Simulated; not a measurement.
# Mo3Os: a trial structure relaxed, part 2 of 3

Aim: relax Mo3Os from this start, Na3As type (P6_3/mmc, No. 194), and see where it ends.

DFT PBE, scalar-relativistic, plane waves, PAW. The steps go on from the part before.

## 3. Coarse relaxation


input.yaml, as its differences from that of step 2:

```diff
@@ -17,3 +17,3 @@
 kpoints:
-  mp_grid: { grid: [6, 6, 4] }
+  mp_grid: { grid: [6, 6, 2] }
 hamiltonian:
@@ -27 +27,6 @@
   eigenvalues: true
+relax:
+  adjacent_minimum: "off"
+  f_tol: 0.04
+  max_steps: 70
+  cell: { stress_tol: 0.4 }
```

Run with:

```sh
$ dft run input.yaml --threads 1 --pin off --max-ram 2560MiB --backend cpu --events-out ev --progress --plain --runs-dir out
```

The log of the run:

```text
Warning: RAYON_NUM_THREADS=1 ignored (pool sized by the plan → 1); use --threads N
Engine: dft, x86_64-unknown-linux-gnu
Pseudopotentials: kind: paw
Pseudopotential: Mo, paw, valence charge 14, recommended cutoff 420 eV (normal), Mo.paw
Pseudopotential: Os, paw, valence charge 16, recommended cutoff 420 eV (normal), Os.paw
Functional definition: PBE
  parameter kappa = 0.804
  parameter beta = 0.06672455060314922
  exchange = pbe_x(kappa = kappa, mu = beta*pi^2/3)
  correlation = pbe_c(beta = beta)
Crystal: 8 atoms, lattice volume = 132.032 Å³
Basis set: ecut = 420 eV, 2599 PW (Γ), exchange–correlation on 60×60×108 points (8 copies of the dense FFT grid, shifted against one another)
Bands: 70, of which v1, the nominal top of the filled ones, is band 58 counted from 1 (57 counted from 0)
Symmetry: 24 space group operations
Space group: P63/mmc (ITA 194), of the structure as read, at distance tolerance 5.1e-5 Å
k-points: 14 of 72
Non-local potential: Mo, projectors of the file, l = 0: 3, l = 1: 2, l = 2: 2, l = 3: 1
Non-local potential: Os, projectors of the file, l = 0: 3, l = 1: 2, l = 2: 2, l = 3: 1
PAW form: soft (Blöchl's): semilocal exchange-correlation on the pseudo side does not see the compensation charge
PAW one-centre angular grid: Mo, 590 points (default); XC on 64 Gauss nodes
PAW one-centre angular grid: Os, 590 points (default); XC on 64 Gauss nodes
Initial density: superposition of atomic densities (neutral atoms: chi_scale 0, normalization atom), corrected by the library's trained network
Initial wavefunctions: pseudopotential atomic-orbital guess
Functional: x = pbe(κ = 0.804, μ = 0.2195149727645171), c = pbe(β = 0.06672455060314922)
SCF iter   1: F=—  HF=-52502.041109 eV  |F-HF|=—  |Δ(HF+E_count)|=         —  Δρ=1.12e-2  dr2=2.57e-1  ethr=1.77e-3  ⟨swp⟩=4.4  Hψ=3169  notcnv=0
preconditioner: auto → Kerker (q_TF=auto, 2.670 Å⁻¹)  [metal: Δε(μ)=0.069 eV  Ē_g=4.336 eV  σ=0.100 eV  W_gap=0.38  n_scr=36 (ndim 8)  ℏωp=23.3 eV  f_vac=0.000  D(μ)=6.99/eV (n_scr^D=66)]
SCF iter   2: F=—  HF=-52502.017229 eV  |F-HF|=—  |Δ(HF+E_count)|=   2.39e-2  Δρ=5.54e-3  dr2=5.65e-2  ethr=2.22e-4  ⟨swp⟩=1.0  Hψ=1134  notcnv=0  defer=1
SCF iter   3: F=—  HF=-52502.010262 eV  |F-HF|=—  |Δ(HF+E_count)|=   6.97e-3  Δρ=7.94e-4  dr2=5.46e-4  ethr=4.87e-5  ⟨swp⟩=2.0  Hψ=1178  notcnv=0  defer=1
SCF iter   4: F=—  HF=-52502.010294 eV  |F-HF|=—  |Δ(HF+E_count)|=   3.25e-5  Δρ=1.13e-4  dr2=1.16e-5  ethr=4.71e-7  ⟨swp⟩=2.1  Hψ=1451  notcnv=0  defer=1
SCF iter   5: F=—  HF=-52502.010283 eV  |F-HF|=—  |Δ(HF+E_count)|=   1.12e-5  Δρ=2.47e-5  dr2=1.23e-6  ethr=1.00e-8  ⟨swp⟩=2.3  Hψ=1435  notcnv=0  defer=1
SCF iter   6: F=—  HF=-52502.010283 eV  |F-HF|=—  |Δ(HF+E_count)|=   1.33e-7  Δρ=7.79e-6  dr2=1.26e-7  ethr=1.06e-9  ⟨swp⟩=2.0  Hψ=1140  notcnv=0  defer=1
SCF iter   7: F=-52502.010283 eV  HF=-52502.010283 eV  |F-HF|=3.87e-9  |Δ(HF+E_count)|=   2.24e-8  Δρ=2.05e-6  dr2=8.47e-9  ethr=8.62e-11  ⟨swp⟩=8.1  Hψ=3350  notcnv=0
SCF 1 converged in 7 iterations: F = -52502.010283 eV  dr2 = 8.47e-9
relax step   1: F+E_penalty+E_count = -52502.01028274 eV  Δ(F+E_penalty+E_count) = +0.000e0 eV  max|allowed force component| = 1.803e0 eV/Å  Δτ_max = 0.0000 Å  P = -0.188 GPa  Ω = 132.032 Å³  (7 SCF iters, dr2 threshold 1.00e-7 eV, accepted)
Crystal: 8 atoms, lattice volume = 131.019 Å³
Basis set: ecut = 420 eV, 2587 PW (Γ), exchange–correlation on 60×60×108 points (8 copies of the dense FFT grid, shifted against one another)
Initial density: handed on by an earlier stage of this run
Initial wavefunctions: those handed on with the density
iter 1 solved again at ethr=2.73e-4 eV; its pass at ethr=3.10e-3 eV (dr2=3.16e-1 eV) is discarded
SCF iter   1: F=—  HF=-52502.115607 eV  |F-HF|=—  |Δ(HF+E_count)|=         —  Δρ=1.67e-2  dr2=3.21e-1  ethr=2.73e-4  ⟨swp⟩=1.0  Hψ=4813  notcnv=0
preconditioner: auto → Kerker (q_TF=auto, 2.673 Å⁻¹)  [metal: Δε(μ)=0.070 eV  Ē_g=4.470 eV  σ=0.100 eV  W_gap=0.34  n_scr=36 (ndim 8)  ℏωp=23.4 eV  f_vac=0.000  D(μ)=6.57/eV (n_scr^D=66)]
SCF iter   2: F=—  HF=-52502.095662 eV  |F-HF|=—  |Δ(HF+E_count)|=   1.99e-2  Δρ=9.26e-3  dr2=8.61e-2  ethr=2.73e-4  ⟨swp⟩=1.0  Hψ=980  notcnv=0
SCF iter   3: F=—  HF=-52502.090392 eV  |F-HF|=—  |Δ(HF+E_count)|=   5.27e-3  Δρ=1.23e-3  dr2=2.14e-3  ethr=7.43e-5  ⟨swp⟩=2.0  Hψ=1142  notcnv=0
SCF iter   4: F=—  HF=-52502.090155 eV  |F-HF|=—  |Δ(HF+E_count)|=   2.37e-4  Δρ=2.30e-4  dr2=9.79e-5  ethr=1.84e-6  ⟨swp⟩=2.0  Hψ=1311  notcnv=0
SCF iter   5: F=—  HF=-52502.090145 eV  |F-HF|=—  |Δ(HF+E_count)|=   9.30e-6  Δρ=5.17e-5  dr2=5.91e-6  ethr=8.44e-8  ⟨swp⟩=2.0  Hψ=1341  notcnv=0
SCF iter   6: F=-52502.090144 eV  HF=-52502.090144 eV  |F-HF|=3.12e-7  |Δ(HF+E_count)|=   1.09e-6  Δρ=1.59e-5  dr2=5.91e-7  ethr=6.90e-10  ⟨swp⟩=6.1  Hψ=3636  notcnv=0
SCF 2 converged in 6 iterations: F = -52502.090144 eV  dr2 = 5.91e-7
relax step   2: F+E_penalty+E_count = -52502.09014388 eV  Δ(F+E_penalty+E_count) = -7.986e-2 eV  max|allowed force component| = 1.602e0 eV/Å  Δτ_max = 0.1211 Å  P = +2.085 GPa  Ω = 131.019 Å³  energy of the carried Pulay correction = +3.214e-4 eV  (6 SCF iters, dr2 threshold 8.00e-7 eV, accepted)
Crystal: 8 atoms, lattice volume = 132.339 Å³
Basis set: ecut = 420 eV, 2623 PW (Γ), exchange–correlation on 60×60×108 points (8 copies of the dense FFT grid, shifted against one another)
iter 1 solved again at ethr=6.13e-5 eV; its pass at ethr=3.10e-3 eV (dr2=7.11e-2 eV) is discarded
SCF iter   1: F=—  HF=-52502.305813 eV  |F-HF|=—  |Δ(HF+E_count)|=         —  Δρ=7.34e-3  dr2=7.13e-2  ethr=6.13e-5  ⟨swp⟩=1.1  Hψ=4844  notcnv=0
preconditioner: auto → Resta (q_TF=auto, 2.669 Å⁻¹)  ε∞=29.6  [insulator: Δε(μ)=0.142 eV  Ē_g=4.355 eV  σ=0.100 eV  W_gap=0.68  n_scr=36 (ndim 8)  ℏωp=23.3 eV  f_vac=0.000  D(μ)=5.50/eV (n_scr^D=36)  ε∞_Penn≈29.6]
SCF iter   2: F=—  HF=-52502.301106 eV  |F-HF|=—  |Δ(HF+E_count)|=   4.71e-3  Δρ=4.03e-3  dr2=1.75e-2  ethr=6.13e-5  ⟨swp⟩=1.0  Hψ=980  notcnv=0
SCF iter   3: F=—  HF=-52502.299959 eV  |F-HF|=—  |Δ(HF+E_count)|=   1.15e-3  Δρ=5.64e-4  dr2=3.82e-4  ethr=1.51e-5  ⟨swp⟩=2.0  Hψ=1155  notcnv=0
SCF iter   4: F=—  HF=-52502.299971 eV  |F-HF|=—  |Δ(HF+E_count)|=   1.19e-5  Δρ=9.51e-5  dr2=1.56e-5  ethr=3.29e-7  ⟨swp⟩=2.0  Hψ=1316  notcnv=0
SCF iter   5: F=—  HF=-52502.299968 eV  |F-HF|=—  |Δ(HF+E_count)|=   2.63e-6  Δρ=2.13e-5  dr2=9.35e-7  ethr=1.34e-8  ⟨swp⟩=2.0  Hψ=1295  notcnv=0
SCF iter   6: F=-52502.299968 eV  HF=-52502.299968 eV  |F-HF|=2.96e-8  |Δ(HF+E_count)|=   1.89e-7  Δρ=5.72e-6  dr2=6.76e-8  ethr=6.90e-10  ⟨swp⟩=5.9  Hψ=3449  notcnv=0
SCF 3 converged in 6 iterations: F = -52502.299968 eV  dr2 = 6.76e-8
relax step   3: F+E_penalty+E_count = -52502.29996824 eV  Δ(F+E_penalty+E_count) = -2.098e-1 eV  max|allowed force component| = 2.014e-1 eV/Å  Δτ_max = 0.0522 Å  P = -1.407 GPa  Ω = 132.339 Å³  energy of the carried Pulay correction = -9.692e-5 eV  (6 SCF iters, dr2 threshold 8.00e-7 eV, accepted)
Crystal: 8 atoms, lattice volume = 131.325 Å³
iter 1 solved again at ethr=2.21e-6 eV; its pass at ethr=3.10e-3 eV (dr2=2.56e-3 eV) is discarded
SCF iter   1: F=—  HF=-52502.305993 eV  |F-HF|=—  |Δ(HF+E_count)|=         —  Δρ=1.20e-3  dr2=2.43e-3  ethr=2.21e-6  ⟨swp⟩=2.1  Hψ=4032  notcnv=0
preconditioner: auto → Resta (q_TF=auto, 2.672 Å⁻¹)  ε∞=29.2  [insulator: Δε(μ)=0.159 eV  Ē_g=4.400 eV  σ=0.100 eV  W_gap=0.72  n_scr=36 (ndim 8)  ℏωp=23.4 eV  f_vac=0.000  D(μ)=5.16/eV (n_scr^D=36)  ε∞_Penn≈29.2]
SCF iter   2: F=—  HF=-52502.305825 eV  |F-HF|=—  |Δ(HF+E_count)|=   1.68e-4  Δρ=6.13e-4  dr2=4.73e-4  ethr=2.10e-6  ⟨swp⟩=1.1  Hψ=981  notcnv=0
SCF iter   3: F=—  HF=-52502.305837 eV  |F-HF|=—  |Δ(HF+E_count)|=   1.18e-5  Δρ=1.11e-4  dr2=1.55e-5  ethr=4.08e-7  ⟨swp⟩=1.4  Hψ=1040  notcnv=0
iter 4 did not close the SCF: its close was put off for the readings that it lacked (scf_convergence_deferred on its scf_iter line)
SCF iter   4: F=-52502.305835 eV  HF=-52502.305835 eV  |F-HF|=1.19e-7  |Δ(HF+E_count)|=   1.55e-6  Δρ=1.64e-5  dr2=3.50e-7  ethr=1.34e-8  ⟨swp⟩=1.8  Hψ=1065  notcnv=0
iter 5 did not close the SCF: its close was put off for the readings that it lacked (scf_convergence_deferred on its scf_iter line)
SCF iter   5: F=-52502.305835 eV  HF=-52502.305835 eV  |F-HF|=8.41e-9  |Δ(HF+E_count)|=   5.29e-8  Δρ=3.83e-6  dr2=2.37e-8  ethr=3.02e-10  ⟨swp⟩=2.0  Hψ=1328  notcnv=0
SCF iter   6: F=-52502.305835 eV  HF=-52502.305835 eV  |F-HF|=1.08e-9  |Δ(HF+E_count)|=   3.89e-9  Δρ=1.12e-6  dr2=2.59e-9  ethr=2.04e-11  ⟨swp⟩=1.4  Hψ=2556  notcnv=0
SCF 4 converged in 6 iterations: F = -52502.305835 eV  dr2 = 2.59e-9
relax step   4: F+E_penalty+E_count = -52502.30583537 eV  Δ(F+E_penalty+E_count) = -5.867e-3 eV  max|allowed force component| = 4.761e-2 eV/Å  Δτ_max = 0.0061 Å  P = +0.592 GPa  Ω = 131.325 Å³  energy of the carried Pulay correction = +2.241e-4 eV  (6 SCF iters, dr2 threshold 8.00e-7 eV, accepted)
Crystal: 8 atoms, lattice volume = 131.647 Å³
iter 1 solved again at ethr=1.01e-7 eV; its pass at ethr=3.10e-3 eV (dr2=1.17e-4 eV) is discarded
SCF iter   1: F=—  HF=-52502.306441 eV  |F-HF|=—  |Δ(HF+E_count)|=         —  Δρ=3.06e-4  dr2=1.11e-4  ethr=1.01e-7  ⟨swp⟩=2.9  Hψ=4180  notcnv=0
preconditioner: auto → Resta (q_TF=auto, 2.671 Å⁻¹)  ε∞=29.3  [insulator: Δε(μ)=0.159 eV  Ē_g=4.386 eV  σ=0.100 eV  W_gap=0.72  n_scr=36 (ndim 8)  ℏωp=23.3 eV  f_vac=0.000  D(μ)=5.23/eV (n_scr^D=36)  ε∞_Penn≈29.3]
SCF iter   2: F=—  HF=-52502.306479 eV  |F-HF|=—  |Δ(HF+E_count)|=   3.81e-5  Δρ=1.75e-4  dr2=3.32e-5  ethr=9.60e-8  ⟨swp⟩=1.1  Hψ=981  notcnv=0
SCF iter   3: F=—  HF=-52502.306476 eV  |F-HF|=—  |Δ(HF+E_count)|=   2.93e-6  Δρ=2.11e-5  dr2=8.69e-7  ethr=2.86e-8  ⟨swp⟩=2.2  Hψ=1232  notcnv=0
iter 4 did not close the SCF: its close was put off for the readings that it lacked (scf_convergence_deferred on its scf_iter line)
SCF iter   4: F=-52502.306476 eV  HF=-52502.306476 eV  |F-HF|=2.62e-8  |Δ(HF+E_count)|=   2.00e-7  Δρ=5.43e-6  dr2=5.09e-8  ethr=7.50e-10  ⟨swp⟩=2.1  Hψ=1297  notcnv=0
iter 5 did not close the SCF: its close was put off for the readings that it lacked (scf_convergence_deferred on its scf_iter line)
SCF iter   5: F=-52502.306476 eV  HF=-52502.306476 eV  |F-HF|=1.28e-9  |Δ(HF+E_count)|=   1.26e-8  Δρ=1.31e-6  dr2=3.13e-9  ethr=4.39e-11  ⟨swp⟩=2.0  Hψ=1332  notcnv=0
SCF iter   6: F=-52502.306476 eV  HF=-52502.306476 eV  |F-HF|=6.55e-11  |Δ(HF+E_count)|=  5.75e-10  Δρ=3.66e-7  dr2=2.04e-10  ethr=2.70e-12  ⟨swp⟩=1.0  Hψ=2494  notcnv=0
SCF 5 converged in 6 iterations: F = -52502.306476 eV  dr2 = 2.04e-10
relax step   5: F+E_penalty+E_count = -52502.30647576 eV  Δ(F+E_penalty+E_count) = -6.404e-4 eV  max|allowed force component| = 9.180e-3 eV/Å  Δτ_max = 0.0021 Å  P = -0.021 GPa  Ω = 131.647 Å³  energy of the carried Pulay correction = +1.219e-4 eV  (6 SCF iters, dr2 threshold 8.00e-7 eV, accepted)
Initial wavefunctions: pseudopotential atomic-orbital guess (no wavefunctions were taken with the density)
iter 1 solved again at ethr=3.42e-8 eV; its pass at ethr=3.10e-3 eV (dr2=3.96e-5 eV) is discarded
SCF iter   1: F=—  HF=-52502.306330 eV  |F-HF|=—  |Δ(HF+E_count)|=         —  Δρ=6.41e-6  dr2=7.98e-9  ethr=3.42e-8  ⟨swp⟩=3.6  Hψ=5837  notcnv=0
preconditioner: auto → Resta (q_TF=auto, 2.671 Å⁻¹)  ε∞=29.3  [insulator: Δε(μ)=0.159 eV  Ē_g=4.386 eV  σ=0.100 eV  W_gap=0.72  n_scr=36 (ndim 8)  ℏωp=23.3 eV  f_vac=0.000  D(μ)=5.25/eV (n_scr^D=36)  ε∞_Penn≈29.3]
SCF iter   2: F=—  HF=-52502.306376 eV  |F-HF|=—  |Δ(HF+E_count)|=   4.56e-5  Δρ=3.33e-6  dr2=2.27e-9  ethr=6.88e-12  ⟨swp⟩=2.9  Hψ=1914  notcnv=0
iter 3 did not close the SCF: its close was put off for the readings that it lacked (scf_convergence_deferred on its scf_iter line)
SCF iter   3: F=-52502.306376 eV  HF=-52502.306376 eV  |F-HF|=7.28e-11  |Δ(HF+E_count)|=  6.69e-10  Δρ=3.84e-7  dr2=1.27e-10  ethr=1.96e-12  ⟨swp⟩=2.0  Hψ=1730  notcnv=0
iter 4 did not close the SCF: its close was put off for the readings that it lacked (scf_convergence_deferred on its scf_iter line)
SCF iter   4: F=-52502.306376 eV  HF=-52502.306376 eV  |F-HF|=2.91e-11  |Δ(HF+E_count)|=  1.46e-11  Δρ=1.65e-7  dr2=2.06e-11  ethr=1.00e-12  ⟨swp⟩=1.0  Hψ=980  notcnv=0
iter 5 did not close the SCF: its close was put off for the readings that it lacked (scf_convergence_deferred on its scf_iter line)
SCF iter   5: F=-52502.306376 eV  HF=-52502.306376 eV  |F-HF|=1.46e-11  |Δ(HF+E_count)|=  1.46e-11  Δρ=2.42e-8  dr2=1.11e-12  ethr=1.00e-12  ⟨swp⟩=1.0  Hψ=980  notcnv=0
iter 6 did not close the SCF: its close was put off for the readings that it lacked (scf_convergence_deferred on its scf_iter line)
SCF iter   6: F=-52502.306376 eV  HF=-52502.306376 eV  |F-HF|=0.00e0  |Δ(HF+E_count)|=    0.00e0  Δρ=8.08e-9  dr2=1.16e-13  ethr=1.00e-12  ⟨swp⟩=1.0  Hψ=980  notcnv=0
SCF iter   7: F=-52502.306376 eV  HF=-52502.306376 eV  |F-HF|=1.46e-11  |Δ(HF+E_count)|=    0.00e0  Δρ=3.02e-9  dr2=4.15e-15  ethr=1.00e-12  ⟨swp⟩=1.0  Hψ=2016  notcnv=0
SCF 6 converged in 7 iterations: F = -52502.306376 eV  dr2 = 4.15e-15
relax step   6: F+E_penalty+E_count = -52502.30637570 eV  Δ(F+E_penalty+E_count) = +1.001e-4 eV  max|allowed force component| = 9.179e-3 eV/Å  Δτ_max = 0.0000 Å  P = -0.021 GPa  Ω = 131.647 Å³  stress off target by 6.21e-2 GPa  SCF on the basis re-selected at this cell (its energy is not comparable with the rows above)  (7 SCF iters)
basis re-selected at this cell: Δ(F+E_penalty+E_count) = +1.001e-4 eV, ΔP = +0.000 GPa vs the last step (what re-selecting the basis moved, of the pressure what is left beyond the Pulay correction that the steps carried, after the strain that the cell walked since its last selection, with what the two solves' SCF thresholds leave and, on support functions, any second-order correction that the steps lacked; it is no measure of the basis error at this ecutwfc). This SCF's stress stands 6.21e-2 GPa from its target on what of the cell is left free (relax.cell.stress_tol is 4.00e-1 GPa) and its largest allowed force component is 9.18e-3 eV/Å (relax.f_tol is 4.00e-2 eV/Å): within both
SCF converged after 7 iterations
Free energy (F): -52502.306376 eV
Harris-Foulkes:  -52502.306376 eV  (|F-HF|=1.46e-11)
Internal energy: -52502.280125 eV  (E = F + TS)
E sigma→0 (E₀):  -52502.293250 eV
Entropy (-TS):   -0.026251 eV (-3.281 meV/atom)
Fermi energy:    20.182694 eV
--- Per-component energies (eV) ---
  E_band       = -698.999902
  E_kinetic    = 3765.270038
  E_local      = -7369.418666  (includes V_loc(G=0)·N_el)
  E_nonlocal   = 856.800444
  E_hartree    = 2635.078587
  E_xc         = -1631.262635
  E_vxc        = -1938.016413  (∫ρ·V_xc dr)
  E_paw        = -37232.105485  (= ΣΔE_a)
  E_vpaw       = -1283.792604  (= ΣTr[D̂ρ^β])
  E_aug_tail   = 0.000125  (compensation charges beyond the density's cutoff)
  E_ewald      = -13526.642532
  E_smearing   = -0.026251  (= −TS)
  E_closure    = -0.000000  (closes the sum)
  Σ components = -52502.306376   (vs F -52502.306376, Δ=0.00e0)
--- Forces (eV/Å), atoms counted from 1 ---
  atom   1  Mo     0.00000000     0.00000000     0.00000000
  atom   2  Mo     0.00000000    -0.00000000     0.00000000
  atom   3  Mo    -0.00000000     0.00000000     0.00917901
  atom   4  Mo    -0.00000000    -0.00000000     0.00917901
  atom   5  Mo     0.00000000     0.00000000    -0.00917901
  atom   6  Mo     0.00000000    -0.00000000    -0.00917901
  atom   7  Os     0.00000000    -0.00000000     0.00000000
  atom   8  Os    -0.00000000     0.00000000     0.00000000
  max |Σ_I F_I| component: 2.60e-17 eV/Å
--- Stress (GPa, compression-positive) ---
       -0.062070       0.000000      -0.000000
        0.000000      -0.062070      -0.000000
        0.000000      -0.000000       0.061632
  P = ⅓ Tr σ = -0.0208 GPa (-0.208 kbar)
--- Band table (eV; the first three rows and the last of 14) ---
  k-point 0: bands = ["-65.9014", "-65.9013", "-40.9010", "-40.8193", "-40.8157", "-40.7425", "-40.7019", "-40.6911", "-25.5520", "-25.5384", "-25.3315", "-25.3315", "-25.3298", "-25.3298", "-15.2884", "-15.2169", "-15.1526", "-15.1526", "-14.9972", "-14.9972", "-14.9796", "-14.9796", "-14.9336", "-14.9325", "-14.7624", "-14.7359", "-14.7359", "-14.6462", "-14.5967", "-14.5967", "-14.5185", "-14.5185", "12.4218", "14.3604", "14.9764", "15.3754", "15.3754", "15.8505", "15.8505", "16.0100", "16.0100", "16.2383", "16.3860", "16.3860", "16.7064", "17.1689", "17.5716", "17.5716", "18.2058", "18.2058", "18.9117", "18.9117", "18.9291", "19.1803", "19.1803", "19.6044", "19.6044", "20.4348", "20.4348", "21.1992", "21.1992", "21.5029", "21.5415", "22.0539", "22.0539", "22.1869", "22.2794", "22.2794", "22.2901", "22.3764"]
  k-point 1: bands = ["-65.9013", "-65.9013", "-40.8772", "-40.8772", "-40.7608", "-40.7608", "-40.6977", "-40.6977", "-25.5457", "-25.5457", "-25.3306", "-25.3306", "-25.3306", "-25.3306", "-15.2074", "-15.2074", "-15.1086", "-15.1086", "-15.1086", "-15.1086", "-14.9417", "-14.9417", "-14.8342", "-14.8342", "-14.8342", "-14.8342", "-14.7426", "-14.7426", "-14.5475", "-14.5475", "-14.5475", "-14.5475", "13.2339", "13.2339", "15.2964", "15.2964", "15.2964", "15.2964", "15.8594", "15.8594", "16.7592", "16.7592", "16.7592", "16.7592", "17.3263", "17.3263", "17.6537", "17.6537", "17.6537", "17.6537", "18.7063", "18.7063", "19.1563", "19.1563", "19.1563", "19.1563", "19.7703", "19.7703", "19.7703", "19.7703", "21.5552", "21.5552", "21.7123", "21.7123", "21.7123", "21.7123", "22.2785", "22.2785", "22.2785", "22.2785"]
  k-point 2: bands = ["-65.9013", "-65.9013", "-40.8897", "-40.8127", "-40.8117", "-40.7472", "-40.7130", "-40.6986", "-25.5513", "-25.5393", "-25.3326", "-25.3307", "-25.3280", "-25.3265", "-15.3189", "-15.2578", "-15.1709", "-15.1209", "-15.0538", "-15.0088", "-14.9713", "-14.9466", "-14.9214", "-14.8597", "-14.8007", "-14.7264", "-14.7197", "-14.6539", "-14.5856", "-14.5632", "-14.5540", "-14.5105", "12.7997", "14.4724", "14.9392", "15.4362", "15.4919", "15.5935", "15.9451", "15.9694", "16.0280", "16.3610", "16.3811", "16.4107", "16.7626", "17.0464", "17.4400", "17.6424", "18.3610", "18.6085", "18.6185", "18.8880", "19.0454", "19.0758", "19.2434", "19.5667", "19.7343", "20.2861", "20.4955", "21.3566", "21.4613", "21.4857", "21.4962", "21.7625", "21.8406", "21.8554", "21.9340", "22.1611", "22.1720", "22.5066"]
  k-point 13: bands = ["-65.9013", "-65.9013", "-40.8111", "-40.8111", "-40.7743", "-40.7743", "-40.7536", "-40.7536", "-25.5466", "-25.5466", "-25.3354", "-25.3354", "-25.3147", "-25.3147", "-15.3066", "-15.3066", "-15.1679", "-15.1679", "-15.1636", "-15.1636", "-14.8612", "-14.8612", "-14.8268", "-14.8268", "-14.7930", "-14.7930", "-14.6863", "-14.6863", "-14.5538", "-14.5538", "-14.5198", "-14.5198", "15.1155", "15.1155", "15.1486", "15.1486", "15.2658", "15.2658", "15.9302", "15.9302", "16.1970", "16.1970", "16.7796", "16.7796", "17.8603", "17.8603", "18.0849", "18.0849", "18.1661", "18.1661", "18.3621", "18.3621", "18.3888", "18.3888", "19.1500", "19.1500", "19.2370", "19.2370", "19.8450", "19.8450", "21.1491", "21.1491", "21.4110", "21.4110", "21.4148", "21.4148", "22.4202", "22.4202", "22.7876", "22.7876"]
--- Relaxed structure (5 steps of the walk, 5 accepted, 1 SCFs on fresh bases) ---
  F+E_penalty+E_count = -52502.30637570 eV   max|allowed force component| = 9.179e-3 eV/Å   (the final SCF, on the basis selected at the relaxed cell)
  cell:  # Å, volume = 131.6470 Å³
    - [4.432552474493715, 2.8847991504373672e-11, 0.0]
    - [-2.2162762372718405, 3.8387030465047083, 0.0]
    - [0.0, 0.0, 7.737000274246558]
  atoms:
    - { symbol: Mo, position: [1.1874618687775983e-33, 2.7175917677411404e-33, 0.24999999999999994] }
    - { symbol: Mo, position: [-1.1374900392577667e-33, -2.6763330477160995e-33, 0.7499999999999998] }
    - { symbol: Mo, position: [0.3333333333333333, 0.6666666666666666, 0.5733536480607596] }
    - { symbol: Mo, position: [0.6666666666666666, 0.3333333333333333, 0.0733536480607596] }
    - { symbol: Mo, position: [0.3333333333333333, 0.6666666666666666, 0.92664635193924] }
    - { symbol: Mo, position: [0.6666666666666666, 0.3333333333333333, 0.4266463519392404] }
    - { symbol: Os, position: [0.3333333333333333, 0.6666666666666666, 0.24999999999999994] }
    - { symbol: Os, position: [0.6666666666666666, 0.3333333333333333, 0.7499999999999998] }
```

Run time: 21 s. Hardware: 1 thread of Intel Xeon 6975P-C (Granite Rapids), shared host; peak memory 0.48 GiB.

Relaxation path:

```
step  E - E(step 1) (eV/cell)  largest force component (eV/Å)  pressure (GPa)  volume (Å³)
   1                   0.0000                          1.8035           -0.19       132.03
   2                  -0.0799                          1.6019            2.08       131.02
   3                  -0.2897                          0.2014           -1.41       132.34
   4                  -0.2956                          0.0476            0.59       131.32
   5                  -0.2962                          0.0092           -0.02       131.65
   6                  -0.2961                          0.0092           -0.02       131.65
```

Step 1 is the start. Step 6 repeats the geometry before it on a plane-wave basis chosen anew for that cell, so its energy need not be comparable with the rows above.

|  | before | after | change |
| --- | --- | --- | --- |
| a (Å) | 4.436 | 4.433 | -0.1 % |
| b (Å) | 4.436 | 4.433 | -0.1 % |
| c (Å) | 7.749 | 7.737 | -0.2 % |
| volume (Å³/atom) | 16.50 | 16.46 | -0.3 % |
| shortest distance (Å) | 2.561 | 2.502 | -2.3 % |
| space group (0.01 Å) | P6_3/mmc | P6_3/mmc | same |

The run keeps the 24 symmetry operations of the start, so it could not have lowered the symmetry.

(Continued in part 3 of 3.)
